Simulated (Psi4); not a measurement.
# NaRb (SMILES [Na][Rb]): MP4(SDQ)/def2-SVP (core potential)

Aim: the energy change on altering one bond length of NaRb at MP4(SDQ)/def2-SVP (core potential), from 2 runs. 

The results are computed with Psi4 1.11.

**1. The system as given**

NaRb has 2 atoms, charge 0, and is taken as a singlet. SMILES: `[Na][Rb]`. The shape comes from GFN2-xTB, which is rough for such elements, and wasn't checked as a minimum.

Bond lengths: Na1–Rb2 3.278 Å.

**2. Energy and gradient at MP4(SDQ)/def2-SVP (core potential)**

File input.inp:

```
memory 1600 MB

molecule {
  0 1
  Na     0.00000000     0.00000000     0.00000000
  Rb     0.00000000     0.00000000     6.19467341
  units bohr
}

set globals {
  basis def2-SVP
  num_frozen_docc 1
  scf_type pk
}

gradient("mp4(sdq)")
```

On the command line:

```
$ psi4 -i input.inp -o input.out -n 1
```

input.out, cut to the lines that bear on the results:

```text
[...]
    !!!  WARNING: ECP capability is in beta. Please check occupations closely.  !!!
[...]
   @RHF iter   5:  -185.58605090565806   -4.76247e-05   2.54651e-05 DIIS
[...]
   @RHF iter   9:  -185.58603915614987   -1.89431e-10   2.87417e-08 DIIS
[...]
  @RHF Final Energy:  -185.58603915615285
[...]
      * MP2 total energy:                   -185.658731285036
[...]
      * MP3 total energy:                   -185.667625251486
[...]
```

Wall time 6.3 s (1 thread of Intel Xeon Platinum 8375C at 2.90GHz (Ice Lake), shared host); peak memory 0.21 GiB.

**3. The distorted shape at the same level**

File job.inp:

```
memory 1.6 GB

molecule mol {
  0 1
  Na
  Rb 1 r2

  r2 = 3.6059
}

set globals {
  basis def2-SVP
  reference rhf
  num_frozen_docc 1
  scf_type pk
}

energy_value, wavefunction = gradient('mp4(sdq)', return_wfn=True)
```

On the command line:

```
$ psi4 -i job.inp -o job.out -n 1
```

job.out, cut to the lines that bear on the results:

```text
[...]
    !!!  WARNING: ECP capability is in beta. Please check occupations closely.  !!!
[...]
   @RHF iter   5:  -185.59085760923094   -5.22399e-05   2.71211e-05 DIIS
[...]
   @RHF iter   9:  -185.59085492006921   -2.07706e-10   2.95645e-08 DIIS
[...]
  @RHF Final Energy:  -185.59085492007242
[...]
      * MP2 total energy:                   -185.661765635263
[...]
      * MP3 total energy:                   -185.670658916481
[...]
```

Run time: 6.9 s. Hardware: 1 thread of Intel Xeon Platinum 8375C at 2.90GHz (Ice Lake), shared host; peak memory 0.21 GiB.

**4. Outcome**

Level: MP4(SDQ)/def2-SVP (core potential), 1 core orbital frozen.

| quantity | value |
| --- | --- |
| first shape: total energy | -185.67048 Eh |
| first shape: correlation energy (1 core orbital frozen) | -84.4 mEh |
| first shape: largest force on an atom | 0.449 eV/Å |
| distorted shape: total energy | -185.67358 Eh |
| distorted shape: correlation energy (1 core orbital frozen) | -82.7 mEh |
| distorted shape: largest force on an atom | 0.092 eV/Å |
| energy change with the Na1–Rb2 bond stretched from 3.278 to 3.606 Å | -0.084 eV |

What this shows: With the Na1–Rb2 bond stretched from 3.278 to 3.606 Å the energy falls by 0.08 eV (8.1 kJ/mol). The first shape isn't relaxed at this level, so the change isn't measured from a minimum. The largest force (first shape) is 0.45 eV/Å: the shape isn't a stationary point for this species at this level.
